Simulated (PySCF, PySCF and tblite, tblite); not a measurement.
# C₇H₇NO: a path driven as rotation about a bond, and NMR exchange

Aim: the barrier and rate of rotation about a bond in C₇H₇NO (`[H]/N=C/c1ccccc1O`), and what it does to NMR lines.

Computed with tblite 0.8.0 (tight binding) and PySCF 2.14.0 (DFT, with response routines of our own); each step states its level. Atoms count from 0 throughout.

## 1. The starting structure

16 atoms, charge 0, multiplicity 1; geometry from: force field or distance geometry start.

Bonds of the start (Å): C1–C2 1.46, C1–H10 1.10, C2–C3 1.41, C2–C7 1.39, C3–C4 1.39, C3–H11 1.08, C4–C5 1.40, C4–H12 1.09, C5–C6 1.40, C5–H13 1.08, C6–C7 1.40, C6–H14 1.08, C7–O8 1.37, N0–C1 1.31, N0–H9 1.02, O8–H15 0.99.

## 2. GFN2-xTB relaxation, start minimum

What the job is given:

```
{"job": {"xc": "GFN2-xTB", "basis": "xTB", "kind": "relax"}, "charge": 0, "multiplicity": 1}
N      2.719100    -0.501100     0.563000
C      1.822600     0.451900     0.643800
C      0.446000     0.249000     0.209300
C     -0.463200     1.323000     0.323800
C     -1.787200     1.153000    -0.077700
C     -2.213400    -0.062700    -0.628500
C     -1.309800    -1.120000    -0.755600
C      0.014100    -0.959500    -0.332300
O      0.849400    -2.040800    -0.482500
H      3.606700    -0.157000     0.933700
H      2.105600     1.427000     1.071800
H     -0.152200     2.264400     0.752600
H     -2.496200     1.978600     0.020200
H     -3.234600    -0.186500    -0.953000
H     -1.638300    -2.062400    -1.170000
H      1.723500    -1.748100    -0.130000
```

On the command line:

```console
$ OMP_NUM_THREADS=1 python ens_run.py task.json out
```

This one command runs the whole study; its stages follow in the order run.

Standard output:

```text
step      E/eV     max force
  0    -694.08087    2.364
  1    -694.16391    2.019
  2    -694.20207    0.450
  3    -694.21330    0.354
  4    -694.22643    0.349
  5    -694.23148    0.279
  6    -694.23626    0.153
  7    -694.24015    0.144
  8    -694.24188    0.079
  9    -694.24250    0.064
 10    -694.24285    0.043
 11    -694.24313    0.041
 12    -694.24331    0.039
 13    -694.24345    0.040
 14    -694.24356    0.028
 15    -694.24365    0.024
 16    -694.24371    0.021
 17    -694.24376    0.022
 18    -694.24381    0.024
 19    -694.24385    0.021
 20    -694.24389    0.014
 21    -694.24391    0.010
 22    -694.24393    0.011
 23    -694.24394    0.010
 24    -694.24395    0.006
 25    -694.24395    0.004
 26    -694.24395    0.005
 27    -694.24396    0.005
 28    -694.24396    0.005
 29    -694.24396    0.003
```

Gain 0.163 eV; displacement 0.04 Å root mean square.

## 3. Relaxed scan, rotation

What the job is given:

```
{"job": {"xc": "GFN2-xTB", "basis": "xTB", "coordinate": [["t", [2, 1, 0, 9], 0.5], ["t", [10, 1, 0, 9], 0.5]], "kind": "drive"}, "charge": 0, "multiplicity": 1}
N      2.676787    -0.475518     0.564982
C      1.811298     0.451660     0.650835
C      0.446480     0.261111     0.212600
C     -0.474051     1.307640     0.327772
C     -1.778805     1.154231    -0.081799
C     -2.190636    -0.060774    -0.620238
C     -1.305053    -1.108311    -0.745465
C      0.023140    -0.970093    -0.333709
O      0.851632    -2.005517    -0.469065
H      3.608218    -0.247828     0.897695
H      2.030787     1.447800     1.056173
H     -0.142783     2.247590     0.747043
H     -2.478767     1.969981     0.013467
H     -3.213701    -0.184725    -0.943104
H     -1.611715    -2.055097    -1.161631
H      1.739569    -1.723207    -0.126965
```

Standard output:

```text
point  coordinate     E/eV
  0    104.000     -694.19138
  1    118.100     -694.03825
  2    132.500     -693.79635
  3    147.300     -693.49386
  4    163.600     -693.22032
  5    180.000     -693.16323
  6    194.900     -693.15905
  7    209.900     -693.14482
  8    227.300     -693.48190
  9    241.700     -693.70731
 10    255.700     -693.84034
 11    269.700     -693.87183
```

The highest point is number 7, 24.1 kcal/mol above the first.

## 4. Nudged elastic band, leg 1

The job, as its differences from that of step 3:

```diff
@@ -1,2 +1,2 @@
-{"job": {"xc": "GFN2-xTB", "basis": "xTB", "coordinate": [["t", [2, 1, 0, 9], 0.5], ["t", [10, 1, 0, 9], 0.5]], "kind": "drive"}, "charge": 0, "multiplicity": 1}
+{"job": {"xc": "GFN2-xTB", "basis": "xTB", "kind": "neb"}, "charge": 0, "multiplicity": 1}
 N      2.676787    -0.475518     0.564982
```

Standard output:

```text
image   E - E0 / eV
  0       0.0000
  1       0.4806
  2       3.5848
  3       0.4809
  4       0.3992
  5       0.4460
  6       0.3675
```

The run did not converge, so its numbers are no properties of the molecule.

## 5. Saddle search, leg 1

What the job is given:

```
{"job": {"xc": "GFN2-xTB", "basis": "xTB", "kind": "saddle"}, "charge": 0, "multiplicity": 1}
N      2.743100    -0.275472     0.699240
C      1.786897     0.515046     0.774978
C      0.433613     0.301005     0.265578
C     -0.523817     1.306840     0.403666
C     -1.811316     1.131691    -0.055008
C     -2.156463    -0.050549    -0.698744
C     -1.223936    -1.052940    -0.866967
C      0.070796    -0.900147    -0.373000
O      0.948091    -1.908665    -0.513234
H      3.435971    -0.971211     0.700412
H      1.933118     1.512521     1.232045
H     -0.239540     2.228070     0.893682
H     -2.546633     1.909143     0.086664
H     -3.162503    -0.187315    -1.067755
H     -1.480554    -1.977751    -1.360007
H      1.793177    -1.580266    -0.121550
```

Standard output:

```text
step      E/eV     max force
  0    -693.14482   0.3144
  1    -693.14489   0.0658
  2    -693.14501   0.0163
  3    -693.14449   0.2347
  4    -693.14505   0.0227
  5    -693.14506   0.0420
  6    -693.14509   0.0010
lowest wavenumbers (cm-1): -1067.5 90.6 161.9 232.4 277.8 320.1
```

Point group Cs; 1 imaginary mode, 1068i cm⁻¹, carried by H9, N0. It was not shown to link both ends.

At the saddle the angle C1–N0–H9 (174°) is nearly straight.

## 6. Shieldings, start: PBE0/pcSseg-1 in dichloromethane

What the job is given:

```
{"job": {"kind": "nmr", "xc": "PBE0", "basis": "pcSseg-1", "solvent": "dichloromethane", "pop": false}, "charge": 0, "multiplicity": 1}
N      2.676787    -0.475518     0.564982
C      1.811298     0.451660     0.650835
C      0.446480     0.261111     0.212600
C     -0.474051     1.307640     0.327772
C     -1.778805     1.154231    -0.081799
C     -2.190636    -0.060774    -0.620238
C     -1.305053    -1.108311    -0.745465
C      0.023140    -0.970093    -0.333709
O      0.851632    -2.005517    -0.469065
H      3.608218    -0.247828     0.897695
H      2.030787     1.447800     1.056173
H     -0.142783     2.247590     0.747043
H     -2.478767     1.969981     0.013467
H     -3.213701    -0.184725    -0.943104
H     -1.611715    -2.055097    -1.161631
H      1.739569    -1.723207    -0.126965
```

Standard output:

```text
coarse grid: 14096 points
cycle   1  E = -400.2962076279  dE =  1.718e+00  |g| = 6.289e-01  |ddm| = 4.073e+00
cycle   2  E = -400.2349049178  dE =  6.130e-02  |g| = 8.682e-01  |ddm| = 1.357e+00
cycle   3  E = -400.3722188024  dE = -1.373e-01  |g| = 1.153e-01  |ddm| = 8.427e-01
cycle   4  E = -400.3751650188  dE = -2.946e-03  |g| = 3.406e-02  |ddm| = 1.388e-01
cycle   5  E = -400.3754138005  dE = -2.488e-04  |g| = 1.255e-02  |ddm| = 3.967e-02
cycle   6  E = -400.3754457272  dE = -3.193e-05  |g| = 3.992e-03  |ddm| = 1.235e-02
cycle   7  E = -400.3754488808  dE = -3.154e-06  |g| = 1.135e-03  |ddm| = 3.740e-03
final grid: 138264 points
cycle   8  E = -400.4335869315  dE = -3.243e-05  |g| = 1.068e-02  |ddm| = 4.761e-02
cycle   9  E = -400.4335573852  dE =  2.955e-05  |g| = 1.658e-02  |ddm| = 2.316e-02
cycle  10  E = -400.4336101179  dE = -5.273e-05  |g| = 1.510e-03  |ddm| = 1.429e-02
cycle  11  E = -400.4336106304  dE = -5.124e-07  |g| = 2.778e-04  |ddm| = 1.535e-03
cycle  12  E = -400.4336106405  dE = -1.009e-08  |g| = 1.781e-04  |ddm| = 3.970e-04
cycle  13  E = -400.4336106470  dE = -6.590e-09  |g| = 2.623e-05  |ddm| = 1.459e-04
cycle  14  E = -400.4336106472  dE = -1.243e-10  |g| = 8.805e-06  |ddm| = 3.105e-05
converged SCF energy = -400.4336106472

GIAO shielding tensors (ppm)
atom      isotropic    diamagn.    paramagn.     s11        s22        s33       span
  0 N      -33.097     325.910    -359.006   -309.058    -25.309    235.076    544.134
  1 C        6.136     244.638    -238.502    -91.066     -3.215    112.690    203.756
  2 C       64.369     264.165    -199.796     -2.919     19.783    176.241    179.160
  3 C       46.735     249.661    -202.926    -56.817     28.290    168.731    225.548
  4 C       63.771     253.523    -189.752    -39.725     51.471    179.566    219.292
  5 C       46.959     253.626    -206.667    -64.192     27.425    177.644    241.836
  6 C       64.512     253.172    -188.660    -21.863     51.326    164.073    185.936
  7 C       16.851     247.473    -230.622    -59.595     -6.133    116.282    175.877
  8 O      191.973     393.146    -201.173     96.828    178.789    300.301    203.473
  9 H       21.310      28.865      -7.556     17.188     22.487     24.254      7.067
 10 H       22.582      29.686      -7.104     19.057     22.745     25.944      6.887
 11 H       23.919      31.941      -8.022     20.919     23.792     27.045      6.126
 12 H       24.383      30.105      -5.722     21.050     25.457     26.641      5.592
 13 H       23.825      29.468      -5.643     20.686     24.245     26.544      5.858
 14 H       24.356      30.088      -5.732     20.924     24.537     27.606      6.682
 15 H       17.929      31.381     -13.452      2.579     16.805     34.403     31.824
```

It took 42 s on 1 thread of Arm Neoverse N1, shared host; peak memory 0.9 GiB.

In short: HOMO -6.60 eV, LUMO -1.45 eV; dipole 3.59 D.

## 7. Shieldings, saddle of leg 1: PBE0/pcSseg-1 in dichloromethane

What the job is given:

```
{"job": {"kind": "nmr", "xc": "PBE0", "basis": "pcSseg-1", "solvent": "dichloromethane", "pop": false}, "charge": 0, "multiplicity": 1}
N      2.745760    -0.276132     0.735535
C      1.786378     0.512570     0.782184
C      0.432993     0.299256     0.266387
C     -0.524269     1.304955     0.408123
C     -1.807318     1.137195    -0.065921
C     -2.157145    -0.051186    -0.695623
C     -1.231291    -1.061838    -0.849224
C      0.068402    -0.899552    -0.372478
O      0.954830    -1.897428    -0.532772
H      3.440941    -0.962863     0.649318
H      1.920936     1.501329     1.258401
H     -0.240546     2.225285     0.899800
H     -2.537570     1.923435     0.050469
H     -3.161442    -0.186896    -1.068578
H     -1.487079    -1.990077    -1.335592
H      1.796421    -1.578054    -0.130027
```

Standard output:

```text
coarse grid: 14096 points
cycle   1  E = -400.2390681962  dE =  1.792e+00  |g| = 6.517e-01  |ddm| = 4.089e+00
cycle   2  E = -400.1770891142  dE =  6.198e-02  |g| = 8.854e-01  |ddm| = 1.394e+00
cycle   3  E = -400.3199193453  dE = -1.428e-01  |g| = 1.239e-01  |ddm| = 8.713e-01
cycle   4  E = -400.3234251806  dE = -3.506e-03  |g| = 3.563e-02  |ddm| = 1.618e-01
cycle   5  E = -400.3236818660  dE = -2.567e-04  |g| = 1.511e-02  |ddm| = 4.390e-02
cycle   6  E = -400.3237269723  dE = -4.511e-05  |g| = 3.972e-03  |ddm| = 1.560e-02
cycle   7  E = -400.3237300685  dE = -3.096e-06  |g| = 1.061e-03  |ddm| = 4.430e-03
final grid: 138264 points
cycle   8  E = -400.3822116309  dE = -3.835e-05  |g| = 9.701e-03  |ddm| = 5.473e-02
cycle   9  E = -400.3821899069  dE =  2.172e-05  |g| = 1.463e-02  |ddm| = 2.267e-02
cycle  10  E = -400.3822311272  dE = -4.122e-05  |g| = 1.378e-03  |ddm| = 1.351e-02
cycle  11  E = -400.3822315346  dE = -4.074e-07  |g| = 2.195e-04  |ddm| = 1.421e-03
cycle  12  E = -400.3822315395  dE = -4.964e-09  |g| = 1.746e-04  |ddm| = 3.974e-04
cycle  13  E = -400.3822315459  dE = -6.399e-09  |g| = 3.085e-05  |ddm| = 1.819e-04
cycle  14  E = -400.3822315461  dE = -1.830e-10  |g| = 8.802e-06  |ddm| = 3.700e-05
converged SCF energy = -400.3822315461

GIAO shielding tensors (ppm)
atom      isotropic    diamagn.    paramagn.     s11        s22        s33       span
  0 N      -89.354     329.981    -419.335   -558.333    -30.096    320.367    878.699
  1 C       26.176     243.623    -217.447    -27.173     -3.587    109.288    136.461
  2 C       63.248     263.745    -200.497     -5.944     19.215    176.474    182.418
  3 C       46.146     250.325    -204.179    -54.798     19.695    173.540    228.338
  4 C       62.978     253.478    -190.500    -40.691     50.361    179.265    219.956
  5 C       47.391     253.621    -206.230    -63.156     27.282    178.048    241.204
  6 C       65.078     253.148    -188.070    -21.401     51.660    164.975    186.376
  7 C       19.120     247.795    -228.675    -55.023     -0.692    113.076    168.099
  8 O      224.275     393.707    -169.432    111.346    234.952    326.526    215.181
  9 H       11.707      33.348     -21.641     -9.304     20.488     23.936     33.240
 10 H       21.915      27.529      -5.614     16.631     22.690     26.424      9.793
 11 H       23.777      31.645      -7.869     21.239     23.656     26.435      5.196
 12 H       24.302      29.979      -5.677     20.994     25.313     26.599      5.605
 13 H       23.858      29.507      -5.650     20.712     24.272     26.590      5.879
 14 H       24.432      30.281      -5.849     21.050     24.615     27.631      6.580
 15 H       19.604      34.368     -14.764      3.481     18.763     36.567     33.086
```

Run time: 42 s. Hardware: 1 thread of Arm Neoverse N1, shared host; peak memory 1 GiB.

In short: HOMO -6.56 eV, LUMO -1.39 eV; dipole 1.10 D.

## 8. Shieldings, end: PBE0/pcSseg-1 in dichloromethane

What the job is given:

```
{"job": {"kind": "nmr", "xc": "PBE0", "basis": "pcSseg-1", "solvent": "dichloromethane", "pop": false}, "charge": 0, "multiplicity": 1}
N      2.680544    -0.246354     1.220154
C      1.847603     0.576310     0.748133
C      0.500830     0.332711     0.219823
C     -0.495565     1.280617     0.460105
C     -1.794305     1.071428     0.047900
C     -2.116183    -0.089687    -0.641506
C     -1.140673    -1.022057    -0.926639
C      0.171588    -0.823640    -0.504131
O      1.086327    -1.760883    -0.858351
H      2.364398    -1.215121     1.277715
H      2.160789     1.618895     0.761424
H     -0.234100     2.177438     1.003225
H     -2.554610     1.808147     0.256871
H     -3.130442    -0.261176    -0.968771
H     -1.364611    -1.920138    -1.480253
H      1.978965    -1.468578    -0.625965
```

Standard output:

```text
coarse grid: 14096 points
cycle   1  E = -400.2684296126  dE =  1.692e+00  |g| = 6.445e-01  |ddm| = 4.044e+00
cycle   2  E = -400.2028722699  dE =  6.556e-02  |g| = 8.841e-01  |ddm| = 1.447e+00
cycle   3  E = -400.3487060709  dE = -1.458e-01  |g| = 1.284e-01  |ddm| = 8.855e-01
cycle   4  E = -400.3523932857  dE = -3.687e-03  |g| = 4.341e-02  |ddm| = 1.544e-01
cycle   5  E = -400.3527842564  dE = -3.910e-04  |g| = 1.573e-02  |ddm| = 5.074e-02
cycle   6  E = -400.3528333036  dE = -4.905e-05  |g| = 3.769e-03  |ddm| = 1.577e-02
cycle   7  E = -400.3528361187  dE = -2.815e-06  |g| = 9.918e-04  |ddm| = 3.794e-03
final grid: 138264 points
cycle   8  E = -400.4128113805  dE = -3.407e-05  |g| = 9.643e-03  |ddm| = 4.560e-02
cycle   9  E = -400.4127946220  dE =  1.676e-05  |g| = 1.371e-02  |ddm| = 2.133e-02
cycle  10  E = -400.4128310384  dE = -3.642e-05  |g| = 1.382e-03  |ddm| = 1.256e-02
cycle  11  E = -400.4128314443  dE = -4.059e-07  |g| = 1.772e-04  |ddm| = 1.349e-03
cycle  12  E = -400.4128314469  dE = -2.671e-09  |g| = 1.427e-04  |ddm| = 3.066e-04
cycle  13  E = -400.4128314513  dE = -4.408e-09  |g| = 3.048e-05  |ddm| = 1.444e-04
cycle  14  E = -400.4128314515  dE = -1.866e-10  |g| = 7.396e-06  |ddm| = 3.162e-05
converged SCF energy = -400.4128314515

GIAO shielding tensors (ppm)
atom      isotropic    diamagn.    paramagn.     s11        s22        s33       span
  0 N      -75.899     327.651    -403.549   -367.818   -104.053    244.175    611.993
  1 C        8.641     247.797    -239.155    -97.677      8.509    115.090    212.767
  2 C       60.320     266.256    -205.935     -6.794     29.568    158.186    164.981
  3 C       50.997     251.138    -200.141    -50.428     29.106    174.312    224.740
  4 C       61.575     254.069    -192.494    -43.578     47.390    180.913    224.492
  5 C       47.983     253.883    -205.900    -61.721     28.646    177.024    238.745
  6 C       64.856     253.533    -188.677    -23.091     49.804    167.857    190.948
  7 C       24.522     249.777    -225.255    -57.294      9.886    120.975    178.269
  8 O      219.958     390.889    -170.931    146.678    202.063    311.131    164.453
  9 H       20.978      36.721     -15.743     11.554     23.011     28.368     16.814
 10 H       22.925      28.683      -5.758     19.719     22.784     26.274      6.555
 11 H       24.018      32.128      -8.110     20.896     23.924     27.234      6.337
 12 H       24.296      30.282      -5.987     21.044     25.272     26.571      5.527
 13 H       23.830      29.809      -5.978     20.671     24.392     26.428      5.757
 14 H       24.255      30.474      -6.219     20.722     24.361     27.682      6.960
 15 H       25.549      34.542      -8.993     15.968     25.540     35.139     19.171
```

Run time: 42 s. Hardware: 1 thread of Arm Neoverse N1, shared host; peak memory 0.93 GiB.

Key values: HOMO -6.83 eV, LUMO -1.34 eV; dipole 2.24 D.

## 9. Barriers, rates and exchange

What the job is given:

```
{"job": {"smiles": "N=Cc1ccccc1O", "charge": 0, "mult": 1, "motion": "rotation", "what": "imine", "atoms": [1, 0], "drives": [{"terms": [["t", [2, 1, 0, 9], 0.5], ["t", [10, 1, 0, 9], 0.5]], "by": 180, "n": 12}], "study": "path", "level": {"kind": "nmr", "xc": "PBE0", "basis": "pcSseg-1", "solvent": "dichloromethane"}, "fields": [80, 400, 600], "first": 3, "seed": 131, "kind": "path"}, "charge": 0, "multiplicity": 1}
N      2.676787    -0.475518     0.564982
C      1.811298     0.451660     0.650835
C      0.446480     0.261111     0.212600
C     -0.474051     1.307640     0.327772
C     -1.778805     1.154231    -0.081799
C     -2.190636    -0.060774    -0.620238
C     -1.305053    -1.108311    -0.745465
C      0.023140    -0.970093    -0.333709
O      0.851632    -2.005517    -0.469065
H      3.608218    -0.247828     0.897695
H      2.030787     1.447800     1.056173
H     -0.142783     2.247590     0.747043
H     -2.478767     1.969981     0.013467
H     -3.213701    -0.184725    -0.943104
H     -1.611715    -2.055097    -1.161631
H      1.739569    -1.723207    -0.126965
```

Standard output:

```text
stationary points (kcal/mol above the start)
  n  kind          group   xTB      DFT    lowest mode
  0  minimum      Cs       0.00     0.00     130.3
  1  saddle       Cs      25.34    32.23   -1067.5
  2  minimum      C1       8.47    12.96     110.5

GFN2-xTB energies: T/K, barrier G, reaction G (kcal/mol), k forward, k back (1/s)
 150.00    23.05     8.39   8.12e-22   6.77e-10
 200.00    22.99     8.33   3.13e-13   0.000196
 250.00    22.92     8.25    4.8e-08      0.393
 298.15    22.84     8.17   0.000113       55.2
 350.00    22.75     8.08     0.0456   2.54e+03
 400.00    22.66     7.99       3.49   4.05e+04
 500.00    22.47     7.80   1.57e+03   2.01e+06

PBE0/pcSseg-1 + D3(BJ), IEF-PCM dichloromethane energies: T/K, barrier G, reaction G (kcal/mol), k forward, k back (1/s)
 150.00    29.95    12.88   7.34e-32   2.12e-13
 200.00    29.89    12.81   9.19e-21   4.62e-07
 250.00    29.81    12.74   4.52e-14     0.0031
 298.15    29.73    12.66   9.97e-10      0.952
 350.00    29.64    12.57   2.26e-06       79.9
 400.00    29.55    12.48   0.000597   1.96e+03
 500.00    29.36    12.29       1.52   1.79e+05
```

Barriers by level (kcal/mol; entropies in cal/(mol K)). Zero-point and thermal terms come from xTB in every row. ΔG‡ leaves symmetry out; the rate counts one path; effective ΔG‡, where given, is the barrier that would give that rate by Eyring's equation alone:

```tsv
level	ΔE‡	with zero-point	ΔH‡	ΔS‡	ΔG‡ (298 K)	ΔE of reaction	k at 298 K (1/s)	effective ΔG‡
GFN2-xTB	25.34	23.15	23.47	2.1	22.84	8.47	0.00011	22.84
PBE0/pcSseg-1 + D3(BJ), IEF-PCM dichloromethane	32.23	30.04	30.36	2.1	29.73	12.96	1e-09	29.73
```

Sites that the driver pairs across this motion, and where their lines would merge (no couplings; faster rotations, inversion at nitrogen or exchange between molecules can average them sooner):

```tsv
nucleus	sites: shielding (ppm)	proton frequency (MHz)	spread (Hz)	coalescence (K)	lines at 298 K
$^{1}$H	H15: 17.93; H15 (end): 25.55	600	4572	not given	–
$^{15}$N	N0: -33.1; N0 (end): -75.9	600	2604	not given	–
$^{17}$O	O8: 192.0; O8 (end): 220.0	600	2277	not given	–
$^{13}$C	C7: 16.9; C7 (end): 24.5	600	1158	not given	–
$^{13}$C	C3: 46.7; C3 (end): 51.0	600	643	not given	–
$^{13}$C	C2: 64.4; C2 (end): 60.3	600	611	not given	–
$^{13}$C	C1: 6.1; C1 (end): 8.6	600	378	not given	–
$^{13}$C	C4: 63.8; C4 (end): 61.6	600	331	not given	–
```

A dash: the driver gave no coalescence for this row (it judged the minor form too scarce).

Rows that set an atom against itself at the end compare its shielding in the two forms.

Lines of quadrupolar nuclei are broad, so their coalescence could hardly be seen.

## 10. Outcome

| quantity | value |
| --- | --- |
| barrier (PBE0/pcSseg-1 + D3(BJ), IEF-PCM dichloromethane) | ΔE‡ 32.2, ΔG‡(298 K) 29.7 kcal/mol |
| barrier (GFN2-xTB) | ΔE‡ 25.3 kcal/mol |
| rate at 298 K | 1e-09 s⁻¹ |
| end of the path | 13.0 kcal/mol from the start |
| stages that failed or stayed incomplete | 1 |

In words: The saddle has a nearly straight angle, C1–N0–H9 (174°), which it lacks at the start: the motion passes through an in-plane inversion or a T-shaped form rather than a plain rotation or pyramidal inversion. DFT puts the top 32.2 kcal/mol above the start (xTB: 25.3); the rate from the DFT barrier is 1e-09 s⁻¹ at 298 K. An error of 1.4 kcal/mol changes that rate tenfold. It was not proven that each saddle links the two ends. The moving atom is hydrogen and the barrier is narrow, so tunnelling, which is left out, should speed the exchange; where the hydrogen sits on N or O, transfer between molecules can outrun this path altogether.
